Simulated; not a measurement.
# Ba2C: one candidate structure, part 2 of 3

Where does Ba2C go from the start given, anti-cadmium chloride type (R-3m, No. 166)?

DFT PBE, scalar-relativistic, plane waves, PAW. Earlier steps stand in the parts before.

### Step 4. The relaxation (candidate A)

File input.yaml:

```yaml
crystal:
  lattice:
    - [2.0845906936, 1.2035389981, 7.4961839493]
    - [-2.0845906936, 1.2035389981, 7.4961839493]
    - [0.0, -2.4070779962, 7.4961839493]
  atoms:
    - { symbol: Ba, position: [0.7334574031, 0.7334574031, 0.7334574031] }
    - { symbol: Ba, position: [0.2665425969, 0.2665425969, 0.2665425969] }
    - { symbol: C, position: [0.0, 0.0, 0.0] }
basis:
  ecutwfc: 420
kpoints:
  mp_grid: { grid: [12, 12, 12] }
hamiltonian:
  xc: pbe
scf:
  occupations: { method: gaussian, width: 0.1 }
output:
  forces: true
  stress: true
  eigenvalues: true
relax:
  adjacent_minimum: "off"
  f_tol: 0.01
  max_steps: 80
  cell: { stress_tol: 0.05 }
```

Run with:

```bash
$ dft run input.yaml --threads 1 --pin off --max-ram 2560MiB --backend cpu --events-out ev --progress --plain --runs-dir out
```

What it wrote:

```text
Warning: RAYON_NUM_THREADS=1 ignored (pool sized by the plan → 1); use --threads N
basis.fft_grid_basis auto: the FFT boxes are laid along the combinations [[1, 0, -1], [0, 1, -1], [0, 0, 1]] of the cell's own vectors, 4.169, 4.169 and 7.873 Å long. The dense box has 30×30×54 points. Along the cell's own vectors, as sized, it would have 54×54×54, 3.24 times as many. Of the 12 symmetry operations that the crystal satisfies within crystal.symmetry.tolerance (time reversal apart; of a slab, those that keep its plane) the dense box along the cell's own vectors carries 12, and the one as laid loses 8 of those. basis.fft_grid_basis: typed keeps the cell's own vectors: state it where this run's energies or levels are differenced outside the engine with another run's, or held beside a run that keeps those vectors.
Engine: dft, aarch64-unknown-linux-gnu
Pseudopotentials: kind: paw
Pseudopotential: Ba, paw, valence charge 10, recommended cutoff 420 eV (normal), Ba.paw
Pseudopotential: C, paw, valence charge 4, recommended cutoff 420 eV (normal), C.paw
Functional definition: PBE
  parameter kappa = 0.804
  parameter beta = 0.06672455060314922
  exchange = pbe_x(kappa = kappa, mu = beta*pi^2/3)
  correlation = pbe_c(beta = beta)
Crystal: 3 atoms, lattice volume = 112.842 Å³
Basis set: ecut = 420 eV, 2179 PW (Γ), FFT grids on a1−a3, a2−a3, a3, exchange–correlation on 60×60×108 points (8 copies of the dense FFT grid, shifted against one another)
Bands: 16, of which v1, the nominal top of the filled ones, is band 12 counted from 1 (11 counted from 0)
Symmetry: 12 space group operations
Space group: R-3m (ITA 166), of the structure as read, at distance tolerance 4.8e-5 Å
k-points: 189 of 1728
Non-local potential: Ba, projectors of the file, l = 0: 3, l = 1: 2, l = 2: 2, l = 3: 2
Non-local potential: C, projectors of the file, l = 0: 2, l = 1: 2, l = 2: 1
PAW form: soft (Blöchl's): semilocal exchange-correlation on the pseudo side does not see the compensation charge
PAW one-centre angular grid: Ba, 194 points (default); XC on 64 Gauss nodes
PAW one-centre angular grid: C, 110 points (default); XC on 64 Gauss nodes
Initial density: superposition of atomic densities (neutral atoms: chi_scale 0, normalization atom), corrected by the library's trained network
Initial wavefunctions: pseudopotential atomic-orbital guess
Functional: x = pbe(κ = 0.804, μ = 0.2195149727645171), c = pbe(β = 0.06672455060314922)
SCF iter   1: F=—  HF=-12148.377771 eV  |F-HF|=—  |Δ(HF+E_count)|=         —  Δρ=6.04e-3  dr2=1.90e-1  ethr=1.77e-3  ⟨swp⟩=7.0  Hψ=19416  notcnv=0
preconditioner: auto → Kerker (q_TF=auto, 2.108 Å⁻¹)  [metal: Δε(μ)=0.006 eV  Ē_g=10.191 eV  σ=0.100 eV  W_gap=0.03  n_scr=22 (ndim 8)  ℏωp=15.6 eV  f_vac=0.000  D(μ)=5.20/eV (n_scr^D=42)]
SCF iter   2: F=—  HF=-12148.362554 eV  |F-HF|=—  |Δ(HF+E_count)|=   1.52e-2  Δρ=3.36e-3  dr2=1.78e-2  ethr=7.91e-4  ⟨swp⟩=2.0  Hψ=5185  notcnv=0
SCF iter   3: F=—  HF=-12148.360404 eV  |F-HF|=—  |Δ(HF+E_count)|=   2.15e-3  Δρ=1.22e-3  dr2=8.27e-3  ethr=7.42e-5  ⟨swp⟩=2.0  Hψ=3811  notcnv=0
SCF iter   4: F=—  HF=-12148.360040 eV  |F-HF|=—  |Δ(HF+E_count)|=   3.64e-4  Δρ=4.30e-4  dr2=3.74e-4  ethr=3.44e-5  ⟨swp⟩=2.4  Hψ=4982  notcnv=0
SCF iter   5: F=—  HF=-12148.360155 eV  |F-HF|=—  |Δ(HF+E_count)|=   1.15e-4  Δρ=1.92e-4  dr2=8.21e-5  ethr=1.56e-6  ⟨swp⟩=1.7  Hψ=3329  notcnv=0
SCF iter   6: F=—  HF=-12148.360206 eV  |F-HF|=—  |Δ(HF+E_count)|=   5.06e-5  Δρ=5.89e-5  dr2=9.17e-6  ethr=3.42e-7  ⟨swp⟩=2.4  Hψ=4341  notcnv=0
SCF iter   7: F=—  HF=-12148.360209 eV  |F-HF|=—  |Δ(HF+E_count)|=   3.36e-6  Δρ=1.37e-5  dr2=4.38e-7  ethr=3.82e-8  ⟨swp⟩=2.3  Hψ=4348  notcnv=0
SCF iter   8: F=-12148.360210 eV  HF=-12148.360210 eV  |F-HF|=3.66e-9  |Δ(HF+E_count)|=   1.95e-7  Δρ=3.22e-6  dr2=3.24e-8  ethr=4.17e-10  ⟨swp⟩=6.2  Hψ=16002  notcnv=0
SCF 1 converged in 8 iterations: F = -12148.360210 eV  dr2 = 3.24e-8
relax step   1: F+E_penalty+E_count = -12148.36020961 eV  Δ(F+E_penalty+E_count) = +0.000e0 eV  max|allowed force component| = 1.232e-2 eV/Å  Δτ_max = 0.0000 Å  P = +0.101 GPa  Ω = 112.842 Å³  (8 SCF iters, dr2 threshold 1.00e-7 eV, accepted)
Crystal: 3 atoms, lattice volume = 113.344 Å³
Basis set: ecut = 420 eV, 2203 PW (Γ), FFT grids on a1−a3, a2−a3, a3, exchange–correlation on 60×60×108 points (8 copies of the dense FFT grid, shifted against one another)
Initial density: handed on by an earlier stage of this run
Initial wavefunctions: those handed on with the density
iter 1 solved again at ethr=6.17e-5 eV; its pass at ethr=3.10e-3 eV (dr2=1.48e-2 eV) is discarded
SCF iter   1: F=—  HF=-12148.361022 eV  |F-HF|=—  |Δ(HF+E_count)|=         —  Δρ=1.72e-3  dr2=1.51e-2  ethr=6.17e-5  ⟨swp⟩=1.0  Hψ=18598  notcnv=0
preconditioner: auto → Kerker (q_TF=auto, 2.106 Å⁻¹)  [metal: Δε(μ)=0.005 eV  Ē_g=10.203 eV  σ=0.100 eV  W_gap=0.03  n_scr=22 (ndim 8)  ℏωp=15.6 eV  f_vac=0.000  D(μ)=4.67/eV (n_scr^D=36)]
SCF iter   2: F=—  HF=-12148.359958 eV  |F-HF|=—  |Δ(HF+E_count)|=   1.06e-3  Δρ=8.94e-4  dr2=1.33e-3  ethr=6.17e-5  ⟨swp⟩=2.0  Hψ=3547  notcnv=0
SCF iter   3: F=—  HF=-12148.359767 eV  |F-HF|=—  |Δ(HF+E_count)|=   1.91e-4  Δρ=2.16e-4  dr2=3.65e-4  ethr=5.53e-6  ⟨swp⟩=2.0  Hψ=3811  notcnv=0
SCF iter   4: F=—  HF=-12148.359715 eV  |F-HF|=—  |Δ(HF+E_count)|=   5.21e-5  Δρ=5.15e-5  dr2=2.94e-5  ethr=1.52e-6  ⟨swp⟩=1.0  Hψ=3032  notcnv=0
SCF iter   5: F=—  HF=-12148.359717 eV  |F-HF|=—  |Δ(HF+E_count)|=   2.52e-6  Δρ=1.48e-5  dr2=4.39e-7  ethr=1.22e-7  ⟨swp⟩=2.5  Hψ=4360  notcnv=0
SCF iter   6: F=—  HF=-12148.359717 eV  |F-HF|=—  |Δ(HF+E_count)|=   9.88e-8  Δρ=3.67e-6  dr2=5.29e-8  ethr=1.36e-10  ⟨swp⟩=6.6  Hψ=17726  notcnv=0
SCF iter   7: F=-12148.359717 eV  HF=-12148.359717 eV  |F-HF|=5.35e-9  |Δ(HF+E_count)|=   4.75e-9  Δρ=1.38e-6  dr2=9.63e-9  ethr=1.36e-10  ⟨swp⟩=4.0  Hψ=10329  notcnv=0
SCF 2 converged in 7 iterations: F = -12148.359717 eV  dr2 = 9.63e-9
relax step   2: F+E_penalty+E_count = -12148.35971725 eV  Δ(F+E_penalty+E_count) = +4.924e-4 eV  max|allowed force component| = 5.617e-2 eV/Å  Δτ_max = 0.0069 Å  P = -0.125 GPa  Ω = 113.344 Å³  energy of the carried Pulay correction = -1.377e-4 eV  (7 SCF iters, dr2 threshold 3.25e-8 eV, rejected (line search))
Crystal: 3 atoms, lattice volume = 113.126 Å³
iter 1 solved again at ethr=4.06e-5 eV; its pass at ethr=3.10e-3 eV (dr2=9.73e-3 eV) is discarded
SCF iter   1: F=—  HF=-12148.361116 eV  |F-HF|=—  |Δ(HF+E_count)|=         —  Δρ=1.38e-3  dr2=9.82e-3  ethr=4.06e-5  ⟨swp⟩=1.0  Hψ=18530  notcnv=0
preconditioner: auto → Kerker (q_TF=auto, 2.107 Å⁻¹)  [metal: Δε(μ)=0.004 eV  Ē_g=10.232 eV  σ=0.100 eV  W_gap=0.03  n_scr=22 (ndim 8)  ℏωp=15.6 eV  f_vac=0.000  D(μ)=4.32/eV (n_scr^D=36)]
SCF iter   2: F=—  HF=-12148.360423 eV  |F-HF|=—  |Δ(HF+E_count)|=   6.93e-4  Δρ=7.36e-4  dr2=8.87e-4  ethr=4.06e-5  ⟨swp⟩=2.0  Hψ=3534  notcnv=0
SCF iter   3: F=—  HF=-12148.360292 eV  |F-HF|=—  |Δ(HF+E_count)|=   1.31e-4  Δρ=1.96e-4  dr2=2.73e-4  ethr=3.70e-6  ⟨swp⟩=2.0  Hψ=3813  notcnv=0
SCF iter   4: F=—  HF=-12148.360250 eV  |F-HF|=—  |Δ(HF+E_count)|=   4.21e-5  Δρ=4.38e-5  dr2=1.94e-5  ethr=1.14e-6  ⟨swp⟩=1.1  Hψ=3152  notcnv=0
SCF iter   5: F=—  HF=-12148.360254 eV  |F-HF|=—  |Δ(HF+E_count)|=   3.69e-6  Δρ=9.92e-6  dr2=2.35e-7  ethr=8.07e-8  ⟨swp⟩=2.9  Hψ=4955  notcnv=0
SCF iter   6: F=—  HF=-12148.360254 eV  |F-HF|=—  |Δ(HF+E_count)|=   1.04e-7  Δρ=2.56e-6  dr2=4.34e-8  ethr=9.80e-10  ⟨swp⟩=2.5  Hψ=4988  notcnv=0
SCF iter   7: F=—  HF=-12148.360254 eV  |F-HF|=—  |Δ(HF+E_count)|=   1.17e-9  Δρ=1.00e-6  dr2=5.20e-9  ethr=1.81e-10  ⟨swp⟩=2.2  Hψ=4152  notcnv=0
SCF iter   8: F=—  HF=-12148.360254 eV  |F-HF|=—  |Δ(HF+E_count)|=  8.08e-10  Δρ=1.96e-7  dr2=6.98e-11  ethr=2.17e-11  ⟨swp⟩=3.0  Hψ=5228  notcnv=0
SCF iter   9: F=-12148.360254 eV  HF=-12148.360254 eV  |F-HF|=1.82e-12  |Δ(HF+E_count)|=  8.73e-11  Δρ=6.03e-8  dr2=8.27e-12  ethr=1.00e-12  ⟨swp⟩=6.0  Hψ=15219  notcnv=0
SCF 3 converged in 9 iterations: F = -12148.360254 eV  dr2 = 8.27e-12
relax step   3: F+E_penalty+E_count = -12148.36025422 eV  Δ(F+E_penalty+E_count) = -4.460e-5 eV  max|allowed force component| = 9.869e-4 eV/Å  Δτ_max = 0.0002 Å  P = +0.039 GPa  Ω = 113.126 Å³  energy of the carried Pulay correction = -7.795e-5 eV  (9 SCF iters, accepted)
Initial wavefunctions: pseudopotential atomic-orbital guess (no wavefunctions were taken with the density)
iter 1 solved again at ethr=2.81e-6 eV; its pass at ethr=3.10e-3 eV (dr2=6.75e-4 eV) is discarded
SCF iter   1: F=—  HF=-12148.360322 eV  |F-HF|=—  |Δ(HF+E_count)|=         —  Δρ=6.79e-6  dr2=1.03e-7  ethr=2.81e-6  ⟨swp⟩=2.2  Hψ=25679  notcnv=0
eigensolver tolerance schedule: the retry pair's looser diagonalisation over-reported the residual by 6567.58 of it (diagonalisation noise at an unbounded share of the residual, at the tolerance the schedule requests for it); recorded, not acted on — ethr = c·dr2/N_el stays at c = 1.0e-1
preconditioner: auto → Kerker (q_TF=auto, 2.107 Å⁻¹)  [metal: Δε(μ)=0.004 eV  Ē_g=10.218 eV  σ=0.100 eV  W_gap=0.02  n_scr=22 (ndim 8)  ℏωp=15.6 eV  f_vac=0.000  D(μ)=4.50/eV (n_scr^D=36)]
SCF iter   2: F=—  HF=-12148.360329 eV  |F-HF|=—  |Δ(HF+E_count)|=   7.24e-6  Δρ=4.95e-6  dr2=8.75e-8  ethr=4.28e-10  ⟨swp⟩=3.1  Hψ=7235  notcnv=0
SCF iter   3: F=—  HF=-12148.360329 eV  |F-HF|=—  |Δ(HF+E_count)|=   6.17e-9  Δρ=2.44e-6  dr2=1.25e-8  ethr=3.64e-10  ⟨swp⟩=1.0  Hψ=3024  notcnv=0
SCF iter   4: F=—  HF=-12148.360329 eV  |F-HF|=—  |Δ(HF+E_count)|=  8.28e-10  Δρ=1.58e-6  dr2=4.04e-9  ethr=5.21e-11  ⟨swp⟩=1.0  Hψ=3024  notcnv=0
SCF iter   5: F=—  HF=-12148.360329 eV  |F-HF|=—  |Δ(HF+E_count)|=  9.68e-10  Δρ=1.45e-7  dr2=4.49e-11  ethr=1.68e-11  ⟨swp⟩=2.9  Hψ=4985  notcnv=0
SCF iter   6: F=-12148.360329 eV  HF=-12148.360329 eV  |F-HF|=1.46e-11  |Δ(HF+E_count)|=  1.27e-11  Δρ=8.74e-8  dr2=1.72e-11  ethr=1.00e-12  ⟨swp⟩=6.2  Hψ=14569  notcnv=0
SCF 4 converged in 6 iterations: F = -12148.360329 eV  dr2 = 1.72e-11
relax step   4: F+E_penalty+E_count = -12148.36032948 eV  Δ(F+E_penalty+E_count) = -7.526e-5 eV  max|allowed force component| = 9.840e-4 eV/Å  Δτ_max = 0.0000 Å  P = +0.040 GPa  Ω = 113.126 Å³  stress off target by 4.67e-2 GPa  SCF on the basis re-selected at this cell (its energy is not comparable with the rows above)  (6 SCF iters)
basis re-selected at this cell: Δ(F+E_penalty+E_count) = -7.526e-5 eV, ΔP = +0.001 GPa vs the last step (what re-selecting the basis moved, of the pressure what is left beyond the Pulay correction that the steps carried, after the strain that the cell walked since its last selection, with what the two solves' SCF thresholds leave and, on support functions, any second-order correction that the steps lacked; it is no measure of the basis error at this ecutwfc). This SCF's stress stands 4.67e-2 GPa from its target on what of the cell is left free (relax.cell.stress_tol is 5.00e-2 GPa) and its largest allowed force component is 9.84e-4 eV/Å (relax.f_tol is 1.00e-2 eV/Å): within both
SCF converged after 6 iterations
Free energy (F): -12148.360329 eV
Harris-Foulkes:  -12148.360329 eV  (|F-HF|=1.46e-11)
Internal energy: -12148.337812 eV  (E = F + TS)
E sigma→0 (E₀):  -12148.349071 eV
Entropy (-TS):   -0.022518 eV (-7.506 meV/atom)
Fermi energy:    6.725894 eV
--- Per-component energies (eV) ---
  E_band       = -118.980086
  E_kinetic    = 420.758423
  E_local      = -1028.228252  (includes V_loc(G=0)·N_el)
  E_nonlocal   = 142.093635
  E_hartree    = 376.361198
  E_xc         = -382.928769
  E_vxc        = -329.279157  (∫ρ·V_xc dr)
  E_paw        = -10550.160057  (= ΣΔE_a)
  E_vpaw       = -77.047072  (= ΣTr[D̂ρ^β])
  E_aug_tail   = 0.000001  (compensation charges beyond the density's cutoff)
  E_ewald      = -1126.233990
  E_smearing   = -0.022518  (= −TS)
  E_closure    = 0.000000  (closes the sum)
  Σ components = -12148.360329   (vs F -12148.360329, Δ=0.00e0)
--- Forces (eV/Å), atoms counted from 1 ---
  atom   1  Ba    -0.00000000     0.00000000    -0.00098400
  atom   2  Ba     0.00000000    -0.00000000     0.00098400
  atom   3  C      0.00000000     0.00000000    -0.00000000
  max |Σ_I F_I| component: 2.89e-19 eV/Å
--- Stress (GPa, compression-positive) ---
        0.036153       0.000000      -0.000000
        0.000000       0.036153      -0.000000
       -0.000000      -0.000000       0.046708
  P = ⅓ Tr σ = 0.0397 GPa (0.397 kbar)
--- Band table (eV; the first three rows and the last of 189) ---
  k-point 0: bands = ["-20.7686", "-20.6406", "-6.6850", "-5.7010", "-5.7010", "-5.6486", "-5.5894", "-5.5894", "-0.5991", "5.1005", "5.7993", "6.2462", "6.2462", "9.2505", "9.6285", "9.6285"]
  k-point 1: bands = ["-20.7619", "-20.6378", "-6.6694", "-5.7830", "-5.7214", "-5.6477", "-5.6258", "-5.5929", "-0.5670", "5.2223", "5.6097", "6.2843", "6.5165", "9.2415", "9.3537", "9.7084"]
  k-point 2: bands = ["-20.7433", "-20.6306", "-6.6308", "-5.9563", "-5.7745", "-5.7722", "-5.6292", "-5.6069", "-0.5012", "5.4355", "5.5755", "6.3788", "6.8598", "8.7062", "9.3789", "9.5998"]
  k-point 188: bands = ["-20.7646", "-20.6448", "-6.6101", "-5.7537", "-5.6963", "-5.6963", "-5.5943", "-5.5943", "-0.5429", "4.8359", "6.2608", "6.2608", "6.5910", "8.0890", "9.7323", "9.7323"]
--- Relaxed structure (3 steps of the walk, 2 accepted, 1 SCFs on fresh bases) ---
  F+E_penalty+E_count = -12148.36032948 eV   max|allowed force component| = 9.840e-4 eV/Å   (the final SCF, on the basis selected at the relaxed cell)
  cell:  # Å, volume = 113.1261 Å³
    - [2.086204763475212, 1.2044708817770933, 7.503406140146562]
    - [-2.086204763475212, 1.2044708817770933, 7.503406140146562]
    - [-9.228142362147804e-35, -2.4089417635541865, 7.503406140146562]
  atoms:
    - { symbol: Ba, position: [0.7334477538637385, 0.7334477538637385, 0.7334477538637385] }
    - { symbol: Ba, position: [0.2665522461362614, 0.2665522461362614, 0.2665522461362614] }
    - { symbol: C, position: [-4.0176077877995995e-22, -4.017607787799831e-22, -4.017607787799447e-22] }
```

Wall time 97 s (1 thread of Arm Neoverse V1, shared host); peak memory 0.59 GiB.

Relaxation path:

| step | E - E(step 1) (eV/cell) | largest force component (eV/Å) | pressure (GPa) | volume (Å³) |
| --- | --- | --- | --- | --- |
| 1 | 0.0000 | 0.0123 | 0.10 | 112.84 |
| 2 | 0.0005 | 0.0562 | -0.12 | 113.34 |
| 3 | 0.0000 | 0.0010 | 0.04 | 113.13 |
| 4 | -0.0001 | 0.0010 | 0.04 | 113.13 |

Step 1 is the start. Step 4 repeats the geometry before it on a plane-wave basis chosen anew for that cell, so its energy need not be comparable with the rows above. Step 2 was tried and not accepted.

Lengths and angles in the start's conventional setting:

|  | before | after | change |
| --- | --- | --- | --- |
| a (Å) | 4.169 | 4.172 | +0.1 % |
| b (Å) | 4.169 | 4.172 | +0.1 % |
| c (Å) | 22.489 | 22.510 | +0.1 % |
| volume (Å³/atom) | 37.61 | 37.71 | +0.3 % |
| shortest distance (Å) | 2.837 | 2.840 | +0.1 % |
| space group (0.01 Å) | R-3m | R-3m | same |

Forces and stress were held to the start's 12 operations: a distortion of lower symmetry was not tested.

### Step 5. Variant: basis.precision f64, chi_scale 0.3, eigensolver.kind davidson

File input.yaml:

```yaml
crystal:
  lattice:
    - [2.0862047635, 1.2044708818, 7.5034061401]
    - [-2.0862047635, 1.2044708818, 7.5034061401]
    - [0.0, -2.4089417636, 7.5034061401]
  atoms:
    - { symbol: Ba, position: [0.7334477539, 0.7334477539, 0.7334477539] }
    - { symbol: Ba, position: [0.2665522461, 0.2665522461, 0.2665522461] }
    - { symbol: C, position: [0.0, 0.0, 0.0] }
basis:
  ecutwfc: 420
  precision: f64
kpoints:
  mp_grid: { grid: [12, 12, 12] }
hamiltonian:
  xc: pbe
scf:
  occupations: { method: gaussian, width: 0.1 }
  initial_density: { chi_scale: 0.3 }
  eigensolver: { kind: davidson }
output:
  forces: true
  eigenvalues: true
  stress: true
```

Run with:

```bash
$ dft run input.yaml --threads 1 --pin off --max-ram 2560MiB --backend cpu --events-out ev --progress --plain --runs-dir out
```

What it wrote, cut to the lines that bear on the results:

```text
Warning: RAYON_NUM_THREADS=1 ignored (pool sized by the plan → 1); use --threads N
[...]
[... 4 set-up lines as earlier in the session ...]
[...]
Crystal: 3 atoms, lattice volume = 113.126 Å³
[...]
  atom   3  C     -0.00000000     0.00000000     0.00000000
[...]
--- Stress (GPa, compression-positive) ---
        0.036739       0.000000       0.000000
        0.000000       0.036739       0.000000
        0.000000       0.000000       0.047294
  P = ⅓ Tr σ = 0.0403 GPa (0.403 kbar)
--- Band table (eV; the first three rows and the last of 189) ---
  k-point 0: bands = ["-20.7687", "-20.6407", "-6.6851", "-5.7011", "-5.7011", "-5.6487", "-5.5895", "-5.5895", "-0.5990", "5.1005", "5.7993", "6.2463", "6.2463", "9.2505", "9.6285", "9.6285"]
[...]
```

Run time: 37 s. Hardware: 1 thread of Arm Neoverse V1, shared host; peak memory 0.46 GiB.

```csv
run,ending,energy change,pressure (GPa),gap (eV),force (eV/Å),cycles,time
step 4,converged,0,0.0,0.00,0.00,-,97 s
variant,converged,0.0 meV/atom,0.0,0.00,0.00,14,37 s
```

The changed arithmetic precision, start and solver doesn't alter the result here (within 0.5 meV/atom).

### Step 6. Reference for the rattle test (candidate A)

File input.yaml:

```yaml
crystal:
  lattice:
    - [2.0862047635, 3.6134126453, 0.0]
    - [-6.2586142904, 3.6134126453, 0.0]
    - [0.0, -2.4089417636, 7.5034061401]
  atoms:
    - { symbol: Ba, position: [0.1001716308, 0.3667238769, 0.2003432616] }
    - { symbol: Ba, position: [0.6001716308, 0.8667238769, 0.2003432616] }
    - { symbol: Ba, position: [0.3998283692, 0.1332761231, 0.7996567384] }
    - { symbol: Ba, position: [0.8998283692, 0.6332761231, 0.7996567384] }
    - { symbol: C, position: [0.5, 0.5, 0.0] }
    - { symbol: C, position: [0.0, 0.0, 0.0] }
basis:
  ecutwfc: 420
kpoints:
  mp_grid: { grid: [6, 4, 6] }
hamiltonian:
  xc: pbe
scf:
  occupations: { method: gaussian, width: 0.1 }
output:
  forces: true
  stress: true
  eigenvalues: true
```

Run with:

```bash
$ dft run input.yaml --threads 1 --pin off --max-ram 2560MiB --backend cpu --events-out ev --progress --plain --runs-dir out
```

What it wrote, cut to the lines that bear on the results:

```text
[...]
SCF converged after 8 iterations
Free energy (F): -24296.715969 eV
[...]
E sigma→0 (E₀):  -24296.691587 eV
Entropy (-TS):   -0.048764 eV (-8.127 meV/atom)
Fermi energy:    6.723558 eV
[...]
--- Forces (eV/Å), atoms counted from 1 ---
  atom   1  Ba    -0.00263793     0.00152301    -0.00205662
  atom   2  Ba    -0.00263793     0.00152301    -0.00205662
  atom   3  Ba     0.00263793    -0.00152301     0.00205662
  atom   4  Ba     0.00263793    -0.00152301     0.00205662
  atom   5  C      0.00000000    -0.00000000     0.00000000
  atom   6  C      0.00000000    -0.00000000    -0.00000000
[...]
--- Stress (GPa, compression-positive) ---
        0.028506      -0.013730      -0.007856
       -0.013730       0.012653       0.004535
       -0.007856       0.004535       0.055739
  P = ⅓ Tr σ = 0.0323 GPa (0.323 kbar)
--- Band table (eV; the first three rows and the last of 47) ---
[...]
```

It took 22 s on 1 thread of Arm Neoverse V1, shared host; peak memory 0.55 GiB.

The cell is 2 times the relaxed one, so that distortions of longer period can show.

(Continued in part 3 of 3.)
